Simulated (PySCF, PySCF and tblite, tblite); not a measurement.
# C5H12O2: conformers and averaged spectra, part 3 of 4

PySCF and tblite. Atoms count from 0.

### Step 8. Shieldings, conformer 2: PBE0/pcSseg-1

What the job is given:

```
{"job": {"xc": "PBE0", "basis": "pcSseg-1", "kind": "nmr", "pop": false}, "charge": 0, "multiplicity": 1}
C      2.836330     0.414943     0.393589
O      1.592681     0.619725    -0.223964
C      0.551187    -0.101484     0.389557
C     -0.764521     0.230714    -0.332865
C     -1.154278     1.681915    -0.079555
O     -1.826679    -0.587403     0.119041
C     -1.881729    -1.869040    -0.451606
H      2.818899     0.739821     1.441542
H      3.129419    -0.642210     0.360217
H      3.560723     1.009533    -0.159193
H      0.757363    -1.181821     0.330393
H      0.463590     0.169007     1.452765
H     -0.603325     0.075532    -1.411305
H     -2.027522     1.943114    -0.670090
H     -1.393233     1.813620     0.972206
H     -0.323740     2.326470    -0.349519
H     -1.915045    -1.814573    -1.546865
H     -2.799498    -2.325197    -0.084538
H     -1.030427    -2.493416    -0.157271
```

The log of the run:

```text
coarse grid: 15048 points
cycle   1  E = -347.5637169961  dE =  6.961e-01  |g| = 7.182e-01  |ddm| = 3.553e+00
cycle   2  E = -347.4731995100  dE =  9.052e-02  |g| = 1.018e+00  |ddm| = 1.454e+00
cycle   3  E = -347.6609365173  dE = -1.877e-01  |g| = 8.264e-02  |ddm| = 9.186e-01
cycle   4  E = -347.6620263782  dE = -1.090e-03  |g| = 3.200e-02  |ddm| = 6.409e-02
cycle   5  E = -347.6622658486  dE = -2.395e-04  |g| = 4.926e-03  |ddm| = 2.578e-02
cycle   6  E = -347.6622707227  dE = -4.874e-06  |g| = 1.214e-03  |ddm| = 3.949e-03
final grid: 142920 points
cycle   7  E = -347.7276699670  dE = -4.042e-05  |g| = 1.438e-02  |ddm| = 3.001e-02
cycle   8  E = -347.7276364491  dE =  3.352e-05  |g| = 2.009e-02  |ddm| = 2.039e-02
cycle   9  E = -347.7277090527  dE = -7.260e-05  |g| = 1.589e-03  |ddm| = 1.226e-02
cycle  10  E = -347.7277096057  dE = -5.529e-07  |g| = 1.129e-04  |ddm| = 1.449e-03
cycle  11  E = -347.7277096078  dE = -2.119e-09  |g| = 6.871e-05  |ddm| = 1.650e-04
cycle  12  E = -347.7277096086  dE = -8.058e-10  |g| = 2.421e-05  |ddm| = 6.679e-05
converged SCF energy = -347.7277096086

GIAO shielding tensors (ppm)
atom      isotropic    diamagn.    paramagn.     s11        s22        s33       span
  0 C      125.186     242.944    -117.758     94.053     97.642    183.862     89.809
  1 O      316.413     398.434     -82.021    287.996    309.469    351.774     63.779
  2 C      109.948     250.271    -140.323     78.172     95.597    156.076     77.904
  3 C      106.039     247.255    -141.216     80.869     83.884    153.362     72.493
  4 C      164.868     247.825     -82.957    152.987    155.295    186.322     33.335
  5 O      301.962     396.287     -94.324    274.894    292.559    338.434     63.541
  6 C      127.544     244.517    -116.973     91.605    107.560    183.467     91.862
  7 H       28.372      28.757      -0.385     24.529     26.119     34.468      9.938
  8 H       28.354      28.861      -0.508     24.607     25.924     34.531      9.924
  9 H       27.782      28.000      -0.219     23.740     25.190     34.415     10.674
 10 H       27.879      33.919      -6.040     23.900     28.345     31.394      7.493
 11 H       28.990      33.586      -4.596     26.466     28.785     31.718      5.252
 12 H       28.492      33.810      -5.318     26.740     28.690     30.045      3.305
 13 H       30.449      29.643       0.805     26.343     28.084     36.919     10.577
 14 H       30.860      30.651       0.209     27.906     28.568     36.105      8.199
 15 H       30.285      30.637      -0.352     25.045     30.188     35.622     10.578
 16 H       28.512      29.466      -0.953     24.796     26.084     34.657      9.862
 17 H       27.884      28.175      -0.291     23.838     25.337     34.478     10.641
 18 H       28.072      30.728      -2.657     23.376     26.625     34.213     10.837
```

Run time: 20 s. Hardware: 1 thread of Intel Xeon Platinum 8488C, shared host; peak memory 0.83 GiB.

Key values: HOMO -7.28 eV, LUMO 1.52 eV; dipole 1.63 D.

### Step 9. Shieldings, conformer 3: PBE0/pcSseg-1

What the job is given:

```
{"job": {"xc": "PBE0", "basis": "pcSseg-1", "kind": "nmr", "pop": false}, "charge": 0, "multiplicity": 1}
C      3.077230    -0.506418     0.132194
O      1.729240    -0.475945     0.522906
C      0.905388     0.171649    -0.416744
C     -0.537228     0.162387     0.095643
C     -1.083242    -1.264660     0.132434
O     -1.265424     1.018774    -0.765192
C     -2.538073     1.379746    -0.290834
H      3.206085    -1.048600    -0.813093
H      3.479568     0.507164     0.011385
H      3.619512    -1.020795     0.922999
H      1.226055     1.213874    -0.561984
H      0.951941    -0.337155    -1.390894
H     -0.537474     0.576662     1.117377
H     -2.041159    -1.307440     0.644391
H     -1.205685    -1.636796    -0.882210
H     -0.373396    -1.892077     0.662778
H     -2.915185     2.134793    -0.978365
H     -2.478669     1.803903     0.719144
H     -3.229290     0.530184    -0.278155
```

The log of the run:

```text
coarse grid: 15048 points
cycle   1  E = -347.5667750019  dE =  6.930e-01  |g| = 7.121e-01  |ddm| = 3.542e+00
cycle   2  E = -347.4821770982  dE =  8.460e-02  |g| = 9.997e-01  |ddm| = 1.447e+00
cycle   3  E = -347.6622037706  dE = -1.800e-01  |g| = 8.348e-02  |ddm| = 9.168e-01
cycle   4  E = -347.6633224094  dE = -1.119e-03  |g| = 3.183e-02  |ddm| = 6.584e-02
cycle   5  E = -347.6635573294  dE = -2.349e-04  |g| = 5.500e-03  |ddm| = 2.603e-02
cycle   6  E = -347.6635634753  dE = -6.146e-06  |g| = 1.238e-03  |ddm| = 4.665e-03
final grid: 142920 points
cycle   7  E = -347.7282030579  dE = -4.064e-05  |g| = 1.469e-02  |ddm| = 2.793e-02
cycle   8  E = -347.7281675598  dE =  3.550e-05  |g| = 2.057e-02  |ddm| = 2.103e-02
cycle   9  E = -347.7282440983  dE = -7.654e-05  |g| = 1.587e-03  |ddm| = 1.282e-02
cycle  10  E = -347.7282446467  dE = -5.484e-07  |g| = 1.267e-04  |ddm| = 1.477e-03
cycle  11  E = -347.7282446493  dE = -2.586e-09  |g| = 7.305e-05  |ddm| = 1.712e-04
cycle  12  E = -347.7282446502  dE = -8.869e-10  |g| = 2.601e-05  |ddm| = 7.317e-05
converged SCF energy = -347.7282446502

GIAO shielding tensors (ppm)
atom      isotropic    diamagn.    paramagn.     s11        s22        s33       span
  0 C      125.225     242.038    -116.812     94.078     97.673    183.926     89.848
  1 O      315.229     399.015     -83.786    286.934    312.436    346.317     59.383
  2 C      105.332     248.152    -142.819     75.534     90.833    149.630     74.096
  3 C      106.501     246.378    -139.877     80.826     84.352    154.325     73.500
  4 C      169.428     250.747     -81.320    147.911    169.682    190.690     42.779
  5 O      296.815     398.161    -101.346    254.887    288.276    347.284     92.397
  6 C      128.284     243.159    -114.875     92.762    109.036    183.055     90.293
  7 H       28.372      28.311       0.061     24.543     26.090     34.481      9.938
  8 H       28.325      28.175       0.151     24.568     25.859     34.549      9.982
  9 H       27.783      27.775       0.008     23.720     25.216     34.413     10.693
 10 H       28.210      32.798      -4.587     24.742     28.844     31.045      6.303
 11 H       28.711      33.100      -4.389     25.846     28.946     31.342      5.496
 12 H       28.371      33.739      -5.368     25.899     28.230     30.986      5.088
 13 H       30.136      31.343      -1.207     25.579     28.912     35.915     10.336
 14 H       31.206      31.591      -0.385     28.093     28.537     36.989      8.896
 15 H       30.279      31.680      -1.401     25.260     30.169     35.409     10.149
 16 H       27.866      28.009      -0.143     23.757     25.405     34.437     10.681
 17 H       28.638      29.266      -0.628     24.925     26.140     34.849      9.924
 18 H       28.007      29.148      -1.141     23.586     26.312     34.124     10.538
```

Run time: 21 s. Hardware: 1 thread of Intel Xeon Platinum 8488C, shared host; peak memory 0.83 GiB.

In short: HOMO -7.29 eV, LUMO 1.62 eV; dipole 0.12 D.

### Step 10. Shieldings, conformer 4: PBE0/pcSseg-1

What the job is given:

```
{"job": {"xc": "PBE0", "basis": "pcSseg-1", "kind": "nmr", "pop": false}, "charge": 0, "multiplicity": 1}
C      2.707017     0.330459    -0.271412
O      1.746902    -0.089578    -1.209535
C      0.487315     0.519166    -1.078331
C     -0.356055    -0.023970     0.090149
C     -0.641248    -1.512200    -0.111848
O     -1.522644     0.776711     0.118879
C     -2.329437     0.595545     1.255274
H      2.798683     1.423094    -0.261740
H      2.473820    -0.013280     0.742275
H      3.652071    -0.108574    -0.586207
H      0.585982     1.607407    -0.962830
H     -0.042160     0.314262    -2.011473
H      0.195351     0.115546     1.036571
H      0.287447    -2.013713    -0.370415
H     -1.048952    -1.966678     0.787963
H     -1.348644    -1.639236    -0.927972
H     -2.812218    -0.387424     1.264369
H     -3.095152     1.367828     1.210305
H     -1.747881     0.713886     2.178418
```

The log of the run:

```text
coarse grid: 15048 points
cycle   1  E = -347.5639581073  dE =  6.917e-01  |g| = 7.145e-01  |ddm| = 3.547e+00
cycle   2  E = -347.4765483889  dE =  8.741e-02  |g| = 1.009e+00  |ddm| = 1.462e+00
cycle   3  E = -347.6598226706  dE = -1.833e-01  |g| = 8.653e-02  |ddm| = 9.315e-01
cycle   4  E = -347.6610357314  dE = -1.213e-03  |g| = 3.338e-02  |ddm| = 7.000e-02
cycle   5  E = -347.6612970910  dE = -2.614e-04  |g| = 5.588e-03  |ddm| = 2.807e-02
cycle   6  E = -347.6613031464  dE = -6.055e-06  |g| = 1.725e-03  |ddm| = 5.023e-03
final grid: 142920 points
cycle   7  E = -347.7260963186  dE = -3.734e-05  |g| = 1.456e-02  |ddm| = 2.940e-02
cycle   8  E = -347.7260579607  dE =  3.836e-05  |g| = 2.084e-02  |ddm| = 2.154e-02
cycle   9  E = -347.7261360992  dE = -7.814e-05  |g| = 1.508e-03  |ddm| = 1.322e-02
cycle  10  E = -347.7261365996  dE = -5.004e-07  |g| = 1.509e-04  |ddm| = 1.458e-03
cycle  11  E = -347.7261366040  dE = -4.336e-09  |g| = 6.472e-05  |ddm| = 1.811e-04
cycle  12  E = -347.7261366046  dE = -6.552e-10  |g| = 2.903e-05  |ddm| = 6.960e-05
converged SCF energy = -347.7261366046

GIAO shielding tensors (ppm)
atom      isotropic    diamagn.    paramagn.     s11        s22        s33       span
  0 C      127.231     245.175    -117.944     90.974    107.770    182.948     91.974
  1 O      321.524     394.416     -72.892    298.201    316.315    350.055     51.855
  2 C      107.060     246.792    -139.732     77.481     94.509    149.190     71.708
  3 C      111.614     248.382    -136.767     82.475     91.814    160.555     78.080
  4 C      170.049     250.740     -80.691    148.102    170.797    191.246     43.144
  5 O      298.064     397.834     -99.770    250.987    293.101    350.104     99.117
  6 C      128.276     243.926    -115.650     93.417    108.707    182.705     89.288
  7 H       28.679      29.158      -0.480     25.324     26.094     34.619      9.295
  8 H       28.225      31.120      -2.895     23.667     27.102     33.907     10.240
  9 H       27.922      28.056      -0.134     23.942     25.347     34.476     10.535
 10 H       28.379      32.202      -3.823     24.259     29.701     31.175      6.916
 11 H       28.174      31.336      -3.162     24.067     28.659     31.795      7.728
 12 H       28.113      34.596      -6.483     25.544     27.272     31.524      5.980
 13 H       30.213      31.485      -1.271     25.257     30.085     35.299     10.043
 14 H       30.192      31.546      -1.354     25.865     28.724     35.987     10.122
 15 H       31.197      31.378      -0.181     28.042     28.259     37.292      9.250
 16 H       28.024      29.425      -1.401     23.648     26.279     34.145     10.497
 17 H       27.860      28.226      -0.366     23.727     25.387     34.465     10.738
 18 H       28.666      29.810      -1.144     25.027     26.173     34.797      9.769
```

Wall time 21 s (1 thread of Intel Xeon Platinum 8488C, shared host); peak memory 0.84 GiB.

In short: HOMO -7.30 eV, LUMO 1.42 eV; dipole 1.94 D.

### Step 11. Shieldings, conformer 5: PBE0/pcSseg-1

What the job is given:

```
{"job": {"xc": "PBE0", "basis": "pcSseg-1", "kind": "nmr", "pop": false}, "charge": 0, "multiplicity": 1}
C      2.454963     0.545084     0.315972
O      1.730826    -0.318244     1.160899
C      0.732603    -1.064783     0.513495
C     -0.519946    -0.249854     0.139374
C     -1.755736    -1.152246     0.104330
O     -0.264808     0.353761    -1.119470
C     -1.115909     1.419075    -1.452672
H      2.936751    -0.014907    -0.494170
H      1.816218     1.314544    -0.125712
H      3.214795     1.013237     0.939361
H      1.125121    -1.527088    -0.402746
H      0.456301    -1.845812     1.225120
H     -0.661900     0.536512     0.899305
H     -1.612379    -1.940495    -0.630668
H     -1.917266    -1.598914     1.081012
H     -2.641976    -0.582303    -0.162990
H     -1.123645     2.183356    -0.664576
H     -2.144662     1.087673    -1.631594
H     -0.719154     1.850655    -2.370242
```

The log of the run:

```text
coarse grid: 15048 points
cycle   1  E = -347.5605250004  dE =  6.912e-01  |g| = 7.246e-01  |ddm| = 3.555e+00
cycle   2  E = -347.4635801323  dE =  9.694e-02  |g| = 1.043e+00  |ddm| = 1.493e+00
cycle   3  E = -347.6590399873  dE = -1.955e-01  |g| = 9.255e-02  |ddm| = 9.632e-01
cycle   4  E = -347.6604710103  dE = -1.431e-03  |g| = 3.521e-02  |ddm| = 7.715e-02
cycle   5  E = -347.6607597052  dE = -2.887e-04  |g| = 6.056e-03  |ddm| = 2.931e-02
cycle   6  E = -347.6607659439  dE = -6.239e-06  |g| = 2.472e-03  |ddm| = 5.270e-03
final grid: 142920 points
cycle   7  E = -347.7257449157  dE = -3.808e-05  |g| = 1.422e-02  |ddm| = 2.922e-02
cycle   8  E = -347.7257061181  dE =  3.880e-05  |g| = 2.067e-02  |ddm| = 2.073e-02
cycle   9  E = -347.7257824497  dE = -7.633e-05  |g| = 1.545e-03  |ddm| = 1.289e-02
cycle  10  E = -347.7257829818  dE = -5.321e-07  |g| = 1.327e-04  |ddm| = 1.473e-03
cycle  11  E = -347.7257829855  dE = -3.636e-09  |g| = 5.111e-05  |ddm| = 1.807e-04
cycle  12  E = -347.7257829859  dE = -4.059e-10  |g| = 2.802e-05  |ddm| = 6.499e-05
converged SCF energy = -347.7257829859

GIAO shielding tensors (ppm)
atom      isotropic    diamagn.    paramagn.     s11        s22        s33       span
  0 C      125.477     245.840    -120.363     94.119    103.427    178.887     84.768
  1 O      304.333     394.217     -89.885    251.396    312.824    348.778     97.382
  2 C      104.916     245.855    -140.939     79.580     92.518    142.651     63.071
  3 C      100.791     247.681    -146.889     78.396     86.652    137.326     58.930
  4 C      171.121     248.660     -77.539    152.852    172.989    187.522     34.669
  5 O      289.155     399.693    -110.538    254.621    277.678    335.166     80.545
  6 C      129.116     244.373    -115.257     93.750    109.780    183.816     90.066
  7 H       28.550      29.729      -1.179     25.048     26.497     34.107      9.059
  8 H       27.813      31.912      -4.100     22.621     28.644     32.172      9.550
  9 H       28.059      28.672      -0.613     24.178     25.769     34.231     10.052
 10 H       28.346      31.849      -3.502     24.464     29.645     30.929      6.466
 11 H       28.101      31.085      -2.984     22.736     29.737     31.829      9.093
 12 H       28.257      33.763      -5.506     25.702     28.735     30.333      4.631
 13 H       31.043      30.550       0.493     27.433     28.987     36.709      9.276
 14 H       31.057      30.398       0.660     26.866     28.719     37.587     10.721
 15 H       30.083      30.647      -0.564     25.025     29.486     35.740     10.715
 16 H       28.603      30.203      -1.600     24.565     26.539     34.705     10.140
 17 H       28.107      29.795      -1.688     23.727     26.348     34.247     10.519
 18 H       27.885      29.027      -1.142     23.849     25.404     34.403     10.554
```

Run time: 21 s. Hardware: 1 thread of Intel Xeon Platinum 8488C, shared host; peak memory 0.84 GiB.

In short: HOMO -6.90 eV, LUMO 1.46 eV; dipole 1.65 D.

### Step 12. Shieldings, conformer 6: PBE0/pcSseg-1

What the job is given:

```
{"job": {"xc": "PBE0", "basis": "pcSseg-1", "kind": "nmr", "pop": false}, "charge": 0, "multiplicity": 1}
C     -2.273009    -0.257187    -0.930625
O     -1.906240     0.528455     0.175856
C     -0.554582     0.919696     0.200977
C      0.411281    -0.203537     0.638922
C      0.065288    -0.669604     2.048135
O      1.751050     0.255924     0.653925
C      2.392843     0.281503    -0.593783
H     -1.807348    -1.248523    -0.909654
H     -3.353994    -0.372726    -0.876262
H     -2.007877     0.238077    -1.873205
H     -0.256059     1.307307    -0.784171
H     -0.493842     1.731321     0.930413
H      0.327701    -1.048366    -0.064573
H      0.302424     0.123091     2.751967
H     -0.995745    -0.894593     2.105933
H      0.642749    -1.552105     2.308531
H      3.428025     0.553984    -0.396389
H      1.954148     1.020260    -1.274025
H      2.363383    -0.703726    -1.076828
```

The log of the run:

```text
coarse grid: 15048 points
cycle   1  E = -347.5608545713  dE =  6.921e-01  |g| = 7.222e-01  |ddm| = 3.557e+00
cycle   2  E = -347.4671104470  dE =  9.374e-02  |g| = 1.029e+00  |ddm| = 1.479e+00
cycle   3  E = -347.6590139202  dE = -1.919e-01  |g| = 8.530e-02  |ddm| = 9.408e-01
cycle   4  E = -347.6601847309  dE = -1.171e-03  |g| = 3.346e-02  |ddm| = 6.816e-02
cycle   5  E = -347.6604490958  dE = -2.644e-04  |g| = 5.031e-03  |ddm| = 2.786e-02
cycle   6  E = -347.6604538349  dE = -4.739e-06  |g| = 1.779e-03  |ddm| = 4.528e-03
final grid: 142920 points
cycle   7  E = -347.7250883442  dE = -4.376e-05  |g| = 1.489e-02  |ddm| = 3.195e-02
cycle   8  E = -347.7250490430  dE =  3.930e-05  |g| = 2.119e-02  |ddm| = 2.198e-02
cycle   9  E = -347.7251303158  dE = -8.127e-05  |g| = 1.596e-03  |ddm| = 1.329e-02
cycle  10  E = -347.7251308793  dE = -5.636e-07  |g| = 1.498e-04  |ddm| = 1.516e-03
cycle  11  E = -347.7251308836  dE = -4.238e-09  |g| = 6.680e-05  |ddm| = 1.918e-04
cycle  12  E = -347.7251308844  dE = -7.797e-10  |g| = 2.836e-05  |ddm| = 7.100e-05
converged SCF energy = -347.7251308844

GIAO shielding tensors (ppm)
atom      isotropic    diamagn.    paramagn.     s11        s22        s33       span
  0 C      127.457     245.937    -118.481     91.186    108.070    183.113     91.927
  1 O      325.739     394.232     -68.493    313.704    315.714    347.800     34.096
  2 C      111.618     249.174    -137.556     84.017     94.235    156.601     72.584
  3 C      110.872     249.225    -138.354     79.801     91.726    161.088     81.287
  4 C      166.477     247.695     -81.219    155.429    157.437    186.564     31.135
  5 O      307.233     395.814     -88.581    271.988    309.967    339.744     67.756
  6 C      127.711     245.313    -117.602     91.878    107.662    183.593     91.715
  7 H       28.232      31.384      -3.152     23.678     26.979     34.039     10.361
  8 H       27.948      28.354      -0.406     23.948     25.346     34.549     10.601
  9 H       28.696      29.975      -1.279     25.403     26.140     34.544      9.141
 10 H       28.086      33.374      -5.289     23.351     29.948     30.958      7.606
 11 H       28.421      31.839      -3.418     24.599     28.491     32.174      7.575
 12 H       28.231      34.771      -6.540     26.339     27.968     30.387      4.048
 13 H       30.902      30.258       0.643     27.644     28.523     36.539      8.895
 14 H       30.248      30.390      -0.142     24.919     30.179     35.646     10.727
 15 H       30.482      29.795       0.687     26.402     28.098     36.944     10.542
 16 H       27.900      28.331      -0.431     23.812     25.320     34.567     10.755
 17 H       28.112      30.903      -2.792     23.346     26.575     34.413     11.068
 18 H       28.561      30.229      -1.668     24.975     26.089     34.620      9.644
```

Run time: 21 s. Hardware: 1 thread of Intel Xeon Platinum 8488C, shared host; peak memory 0.84 GiB.

Key values: HOMO -6.89 eV, LUMO 1.36 eV; dipole 2.22 D.

(Continued in part 4 of 4.)
